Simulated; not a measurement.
**CaZrB2: from a guess to a relaxed structure**

The task: take a trial cell of CaZrB2 to zero force and stress.

Method: DFT PBE, scalar-relativistic, plane waves, PAW.

## 1. Starting point

The structure is tetragonal, space group P4mm (No. 99). Conventional cell: a = 4.155 Å, b = 4.155 Å, c = 3.810 Å, α = 90.00°, β = 90.00°, γ = 90.00°. Ca (site symmetry 4mm) has 4 B at 2.40 Å as nearest neighbours. Around Zr (site symmetry 4mm) lie 4 B at 2.58 Å. Around B (site symmetry 2mm) lie 2 Ca at 2.40 Å and 2 Zr at 2.58 Å.

Coordinates:

```cif
data_structure
_symmetry_space_group_name_H-M 'P4mm'
_symmetry_Int_Tables_number 99
_cell_length_a 4.1554
_cell_length_b 4.1554
_cell_length_c 3.8096
_cell_angle_alpha 90.000
_cell_angle_beta 90.000
_cell_angle_gamma 90.000
_cell_volume 65.78
loop_
_atom_site_label
_atom_site_type_symbol
_atom_site_symmetry_multiplicity
_atom_site_Wyckoff_symbol
_atom_site_fract_x
_atom_site_fract_y
_atom_site_fract_z
_atom_site_occupancy
Ca1 Ca 1 b 0.50000 0.50000 0.16968 1
Zr1 Zr 1 a 0.00000 0.00000 0.44925 1
B1 B 2 c 0.50000 0.00000 0.85237 1
```

The cell is invented: random cell by space group and Wyckoff sites (P4mm, No. 99). Lengths come from tabulated atomic sizes and are only a guess.

## 2. The guess as it stands, on a coarse mesh

File input.yaml:

```yaml
crystal:
  lattice:
    - [4.1553916, 0.0, 0.0]
    - [0.0, 4.1553916, 0.0]
    - [0.0, 0.0, 3.80963654]
  atoms:
    - { symbol: Ca, position: [0.5, 0.5, 0.16968017] }
    - { symbol: Zr, position: [0.0, 0.0, 0.44925009] }
    - { symbol: B, position: [0.5, 0.0, 0.85236716] }
    - { symbol: B, position: [0.0, 0.5, 0.85236716] }
basis:
  ecutwfc: 420
kpoints:
  mp_grid: { grid: [4, 4, 4] }
hamiltonian:
  xc: pbe
scf:
  occupations: { method: gaussian, width: 0.1 }
  lower_state_search: "off"
output:
  forces: true
  stress: true
  eigenvalues: true
```

On the command line:

```console
$ dft run input.yaml --threads 1 --pin off --max-ram 2048MiB --backend cpu --events-out ev --progress --plain --runs-dir out
```

Further runs follow: coarse relaxation; spin check on a coarse mesh; full relaxation.

Q: Predict the outcome of this session. Wanted: conventional cell; volume; energy over the elements; gap on the mesh.

The runs gave:

| quantity | value |
| --- | --- |
| symmetry at the end (tolerance 0.05 Å) | space group P4mm (No. 99) |
| conventional cell | a = 4.418 Å, b = 4.418 Å, c = 3.165 Å, α = 90.00°, β = 90.00°, γ = 90.00° |
| volume | 15.44 Å³/atom |
| energy over the elements | +0.38 eV/atom |
| gap on the mesh | none (metal) |

What this shows: The space group P4mm (No. 99) is kept, and the volume per atom shrinks by 6.1 %. With a positive formation energy it can't be a ground state. A structure relaxed within its symmetry needn't be a true minimum. Only one magnetic start was tried.

Wall-clock times with 4 atoms in the input, where recorded: PBE single point (2 runs), 2.5 to 13 s each; PBE cell relaxation (3 runs), 13 s to 2.5 min each. They ran on one thread of Arm Neoverse V1. Each time covers all that its run computed. The hosts were shared, and the program was a development build.
